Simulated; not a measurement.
# HgBr2: how the settings move a single-point run

Question: which choices in the input matter for HgBr2? The cell is built on a prototype (fluorite) and needn't be the phase found in nature.

Program: an electronic-structure code. Level of theory: reference: DFT, HSE06, plane waves, PAW. These are calculated values, not measurements.

2 further runs of the same task are left out: 1 for a known fault of the program, 1 that didn't finish.

**1. Starting point**

Symmetry: Fm-3m, No. 225, cubic system. Conventional cell: a = 7.026 Å, b = 7.026 Å, c = 7.026 Å, α = 90.00°, β = 90.00°, γ = 90.00°. Around Hg (site symmetry m-3m) lie 8 Br at 3.04 Å. Br (site symmetry -43m) has 4 Hg at 3.04 Å as nearest neighbours.

Structure file:

```cif
data_structure
_symmetry_space_group_name_H-M 'P 1'
_symmetry_Int_Tables_number 1
_cell_length_a 4.9685
_cell_length_b 4.9685
_cell_length_c 4.9685
_cell_angle_alpha 60.000
_cell_angle_beta 60.000
_cell_angle_gamma 60.000
_cell_volume 86.73
loop_
_atom_site_label
_atom_site_type_symbol
_atom_site_fract_x
_atom_site_fract_y
_atom_site_fract_z
_atom_site_occupancy
Hg1 Hg 0.00000 0.00000 0.00000 1
Br1 Br 0.25000 0.25000 0.25000 1
Br2 Br 0.75000 0.75000 0.75000 1
```

**2. Reference**

Contents of input.yaml:

```yaml
crystal:
  lattice:
    - [0.0, 3.5132248397, 3.5132248397]
    - [3.5132248397, 0.0, 3.5132248397]
    - [3.5132248397, 3.5132248397, 0.0]
  atoms:
    - { symbol: Hg, position: [0.0, 0.0, 0.0] }
    - { symbol: Br, position: [0.25, 0.25, 0.25] }
    - { symbol: Br, position: [0.75, 0.75, 0.75] }
kpoints:
  mp_grid: { grid: [4, 4, 4] }
hamiltonian:
  xc: hse06
scf:
  occupations: { method: fermi_dirac, width: 0.02 }
  n_extra_bands: 4
output:
  forces: true
  stress: true
  eigenvalues: true
  write_density: true
  write_potential: true
  elf: true
  volumetric_format: npy
```

Launch:

```
dft run input.yaml --threads 4 --pin off --max-ram 3686MiB --backend cpu --events-out ev --progress --plain --runs-dir out
```

The program printed, cut to the lines that bear on the results:

```text
Warning: output.stress: scf.convergence.dr2_threshold = 1e-7 eV (the SCF's general default) is looser than the 3e-10 eV advised for a printed stress (1e-10 eV for each atom of the cell: 3). What an SCF threshold leaves in a stress goes as its square root, and in the free energy as the [...]
Warning: output.stress: scf.exx.energy_threshold = 1e-6 eV is looser than the 3e-8 eV advised for a stress under a hybrid functional (1e-8 eV for each atom of the cell: 3). Every SCF of the exchange loop can meet its threshold on dr2 while the loop round them stops early: no threshold on [...]
Warning: RAYON_NUM_THREADS=4 ignored (pool sized by the plan → 4); use --threads N
scf.n_extra_bands = 4 over 17 filled bands (N_el = 34.0): the run solves 21 bands
[...]
Pseudopotentials: kind: paw
Pseudopotential: Hg, paw, valence charge 20, recommended cutoff 420 eV (normal), Hg.paw
Pseudopotential: Br, paw, valence charge 7, recommended cutoff 420 eV (normal), Br.paw
Functional definition: HSE06
[...]
Crystal: 3 atoms, lattice volume = 86.726 Å³
Basis set: ecut = 420 eV, 1687 PW (Γ), exchange–correlation on 72×72×72 points (8 copies of the dense FFT grid, shifted against one another)
Bands: 21, of which v1, the nominal top of the filled ones, is band 17 counted from 1 (16 counted from 0)
Symmetry: 48 space group operations
Space group: Fm-3m (ITA 225), of the structure as read, at distance tolerance 4.4e-5 Å
k-points: 8 of 64
[...]
SCF iter   1: F=—  HF=-19380.239920 eV  |F-HF|=—  |Δ(HF+E_count)|=         —  Δρ=2.13e-3  dr2=3.85e-3  ethr=1.77e-3  ⟨swp⟩=7.8  Hψ=687  notcnv=0
[...]
Frozen-core exchange: fock
[...]
SCF 2 stopped early in 5 iterations: F = -19387.243912 eV  dr2 = 5.86e-7
hybrid outer 1: dexx = +2.027e-2 eV, tail = 4.55e-5 eV
[...]
Frozen-core exchange: fock
[...]
SCF iter   4: F=-19387.244304 eV  HF=-19387.244304 eV  |F-HF|=5.24e-10  |Δ(HF+E_count)|=   4.76e-9  Δρ=1.39e-6  dr2=1.11e-9  ethr=4.31e-11  ⟨swp⟩=3.1  Hψ=365  notcnv=0  defer=1
[...]
hybrid outer 2: dexx = +4.283e-7 eV, tail = 2.65e-8 eV, Δε = 1.65e-3 eV (about 4.01e-5 eV left of the loop's levels)
hybrid SCF converged: 2 outer / 9 inner (+7 warm-up), last move |dexx| = 4.28e-7 eV, tail = 2.65e-8 eV
Stability not checked: this state was not tested for a lower state beside it, because the functional holds exact exchange (a hybrid, or Hartree-Fock), whose exchange loop this test does not read (fock_operator; see scf.lower_state_search)
Free energy (F): -19387.244305 eV
Frozen-core exchange: fock
[...]
E sigma→0 (E₀):  -19387.243458 eV
Entropy (-TS):   -0.001693 eV (-0.564 meV/atom)
Fermi energy:    4.963129 eV
[...]
--- Forces (eV/Å), atoms counted from 1 ---
  atom   1  Hg    -0.00000000     0.00000000     0.00000000
  atom   2  Br     0.00000000     0.00000000     0.00000000
  atom   3  Br    -0.00000000     0.00000000     0.00000000
[...]
--- Stress (GPa, compression-positive) ---
       -0.329651       0.000000       0.000000
        0.000000      -0.329651       0.000000
        0.000000       0.000000      -0.329651
  P = ⅓ Tr σ = -0.3297 GPa (-3.297 kbar)
--- Band table (eV; the first three rows and the last of 8) ---
  k-point 0: bands = ["-113.5872", "-60.8318", "-60.8318", "-60.8318", "-10.8158", "-9.4259", "-2.3069", "-2.3069", "-2.3069", "-1.8403", "-1.8403", "3.0029", "3.0029", "3.0029", "3.8749", "3.8749", "3.8749", "4.6522", "10.7178", "10.7178", "10.7178"]
[...]
```

Wall time 17 s (4 threads of Arm Neoverse N1, shared host); peak memory 0.99 GiB.

**3. Changed: q_mesh [1, 1, 1]**

Changes to input.yaml since step 2:

```diff
@@ -16,2 +16,3 @@
   n_extra_bands: 4
+  exx: { q_mesh: [1, 1, 1] }
 output:
@@ -20,5 +21 @@
   eigenvalues: true
-  write_density: true
-  write_potential: true
-  elf: true
-  volumetric_format: npy
```

Launch:

```
dft run input.yaml --threads 4 --pin off --max-ram 3686MiB --backend cpu --events-out ev --progress --plain --runs-dir out
```

The program printed, cut to the lines that bear on the results:

```text
Warning: scf.exx.q_mesh [1, 1, 1] is not taken up, since a mesh coarser than the k-mesh can give wrong forces and states. The exchange is summed over the k-mesh [4, 4, 4], as with the key left out
Warning: output.stress: scf.convergence.dr2_threshold = 1e-7 eV (the SCF's general default) is looser than the 3e-10 eV advised for a printed stress (1e-10 eV for each atom of the cell: 3). What an SCF threshold leaves in a stress goes as its square root, and in the free energy as the [...]
Warning: output.stress: scf.exx.energy_threshold = 1e-6 eV is looser than the 3e-8 eV advised for a stress under a hybrid functional (1e-8 eV for each atom of the cell: 3). Every SCF of the exchange loop can meet its threshold on dr2 while the loop round them stops early: no threshold on [...]
Warning: RAYON_NUM_THREADS=4 ignored (pool sized by the plan → 4); use --threads N
scf.n_extra_bands = 4 over 17 filled bands (N_el = 34.0): the run solves 21 bands
[...]
[... 4 set-up lines as earlier in the session ...]
[...]
Crystal: 3 atoms, lattice volume = 86.726 Å³
[...]
SCF 2 stopped early in 5 iterations: F = -19387.243912 eV  dr2 = 5.86e-7
hybrid outer 1: dexx = +2.027e-2 eV, tail = 4.55e-5 eV
[...]
Frozen-core exchange: fock
[...]
SCF iter   4: F=-19387.244304 eV  HF=-19387.244304 eV  |F-HF|=5.24e-10  |Δ(HF+E_count)|=   4.76e-9  Δρ=1.39e-6  dr2=1.11e-9  ethr=4.31e-11  ⟨swp⟩=3.1  Hψ=365  notcnv=0  defer=1
[...]
hybrid outer 2: dexx = +4.283e-7 eV, tail = 2.65e-8 eV, Δε = 1.65e-3 eV (about 4.01e-5 eV left of the loop's levels)
hybrid SCF converged: 2 outer / 9 inner (+7 warm-up), last move |dexx| = 4.28e-7 eV, tail = 2.65e-8 eV
Stability not checked: this state was not tested for a lower state beside it, because the functional holds exact exchange (a hybrid, or Hartree-Fock), whose exchange loop this test does not read (fock_operator; see scf.lower_state_search)
Free energy (F): -19387.244305 eV
Frozen-core exchange: fock
[...]
E sigma→0 (E₀):  -19387.243458 eV
Entropy (-TS):   -0.001693 eV (-0.564 meV/atom)
Fermi energy:    4.963129 eV
[...]
--- Forces (eV/Å), atoms counted from 1 ---
  atom   1  Hg    -0.00000000     0.00000000     0.00000000
  atom   2  Br     0.00000000     0.00000000     0.00000000
  atom   3  Br    -0.00000000     0.00000000     0.00000000
[...]
--- Stress (GPa, compression-positive) ---
       -0.329651       0.000000       0.000000
        0.000000      -0.329651       0.000000
        0.000000       0.000000      -0.329651
  P = ⅓ Tr σ = -0.3297 GPa (-3.297 kbar)
--- Band table (eV; the first three rows and the last of 8) ---
[... band rows left out ...]
[...]
```

It took 17 s on 4 threads of Arm Neoverse N1, shared host; peak memory 0.98 GiB.

The log says that the typed q mesh is not taken up, so this run repeats the reference.

**4. A further run, with the input changed**

Changes to input.yaml since step 2:

```diff
@@ -16,2 +16,4 @@
   n_extra_bands: 4
+  mixing: { beta: 1.0 }
+  max_iter: 82
 output:
@@ -20,5 +22 @@
   eigenvalues: true
-  write_density: true
-  write_potential: true
-  elf: true
-  volumetric_format: npy
```

Launch:

```
dft run input.yaml --threads 4 --pin off --max-ram 3686MiB --backend cpu --events-out ev --progress --plain --runs-dir out
```

The program printed, cut to the lines that bear on the results:

```text
Warning: output.stress: scf.convergence.dr2_threshold = 1e-7 eV (the SCF's general default) is looser than the 3e-10 eV advised for a printed stress (1e-10 eV for each atom of the cell: 3). What an SCF threshold leaves in a stress goes as its square root, and in the free energy as the [...]
Warning: output.stress: scf.exx.energy_threshold = 1e-6 eV is looser than the 3e-8 eV advised for a stress under a hybrid functional (1e-8 eV for each atom of the cell: 3). Every SCF of the exchange loop can meet its threshold on dr2 while the loop round them stops early: no threshold on [...]
Warning: RAYON_NUM_THREADS=4 ignored (pool sized by the plan → 4); use --threads N
scf.n_extra_bands = 4 over 17 filled bands (N_el = 34.0): the run solves 21 bands
[...]
[... 4 set-up lines as earlier in the session ...]
[...]
Crystal: 3 atoms, lattice volume = 86.726 Å³
Basis set: ecut = 420 eV, 1687 PW (Γ), exchange–correlation on 72×72×72 points (8 copies of the dense FFT grid, shifted against one another)
[...]
hybrid outer 1: dexx = +2.028e-2 eV, tail = 4.70e-5 eV
[...]
Frozen-core exchange: fock
[...]
SCF iter   4: F=-19387.244304 eV  HF=-19387.244304 eV  |F-HF|=6.69e-9  |Δ(HF+E_count)|=   8.62e-9  Δρ=2.31e-6  dr2=7.74e-9  ethr=8.95e-11  ⟨swp⟩=3.2  Hψ=436  notcnv=0
[...]
hybrid outer 2: dexx = +4.519e-7 eV, tail = 4.02e-8 eV, Δε = 1.06e-3 eV (about 3.14e-5 eV left of the loop's levels)
hybrid SCF converged: 2 outer / 9 inner (+7 warm-up), last move |dexx| = 4.52e-7 eV, tail = 4.02e-8 eV
Stability not checked: this state was not tested for a lower state beside it, because the functional holds exact exchange (a hybrid, or Hartree-Fock), whose exchange loop this test does not read (fock_operator; see scf.lower_state_search)
Free energy (F): -19387.244305 eV
Frozen-core exchange: fock
[...]
E sigma→0 (E₀):  -19387.243458 eV
Entropy (-TS):   -0.001693 eV (-0.564 meV/atom)
Fermi energy:    4.963092 eV
[...]
--- Forces (eV/Å), atoms counted from 1 ---
  atom   1  Hg    -0.00000000     0.00000000    -0.00000000
  atom   2  Br     0.00000000     0.00000000     0.00000000
  atom   3  Br    -0.00000000    -0.00000000    -0.00000000
[...]
--- Stress (GPa, compression-positive) ---
       -0.330442      -0.000000      -0.000000
       -0.000000      -0.330442       0.000000
        0.000000       0.000000      -0.330442
  P = ⅓ Tr σ = -0.3304 GPa (-3.304 kbar)
--- Band table (eV; the first three rows and the last of 8) ---
[... band rows left out ...]
[...]
```

It took 16 s on 4 threads of Arm Neoverse N1, shared host; peak memory 0.98 GiB.

**5. Checking the result**

The program finished normally, with warnings (filled band counts differ across k points, stress exchange threshold loose, stress scf threshold loose). Its log warns: «output.stress: scf.convergence.dr2_threshold = 1e-7 eV (the SCF's general default) is looser than the 3e-10 eV advised for a printed stress (1e-10 eV for each atom of the ...»

The suspect setting: scf.mixing.beta is 1.0. What could go wrong: mixing too aggressive. Here it converged all the same; such a setting changes the road, not the converged state.

The way back: delete scf.mixing.beta (the default then holds).

Energy and cycle count are those of the reference, so the change (mixing) left the result and the number of cycles as they were.

**6. All runs together**

```tsv
run	ending	energy change	pressure (GPa)	gap (eV)	force (eV/Å)	cycles	time
reference	converged	0	-0.3	0.00	0.00	16	17 s
1: q_mesh [1, 1, 1]	converged	-	-0.3	0.00	0.00	16	17 s
2: mixing.beta 1.0	converged	0.0 meV/atom	-0.3	0.00	0.00	16	16 s
```

Times don't compare one to one where runs were asked for different outputs or read a saved state (see the inputs); cycles may leave out searches for a lower state.

Residual by cycle in the longest SCF loop of each run; runs are numbered as in the table. The quantity is the density residual dr2, in eV.

```tsv
cycle	reference	run 1	run 2
1	0.00385	0.00385	0.00385
2	6.2e-4	6.2e-4	0.00994
3	8.0e-5	8.0e-5	1.6e-4
4	3.0e-6	3.0e-6	4.0e-6
5	4.2e-7	4.2e-7	4.0e-8
6	1.4e-8	1.4e-8	1.4e-9
7	1.7e-10	1.7e-10	1.9e-11
```

**Reading.** «mixing.beta 1.0» leaves the energy as it was.
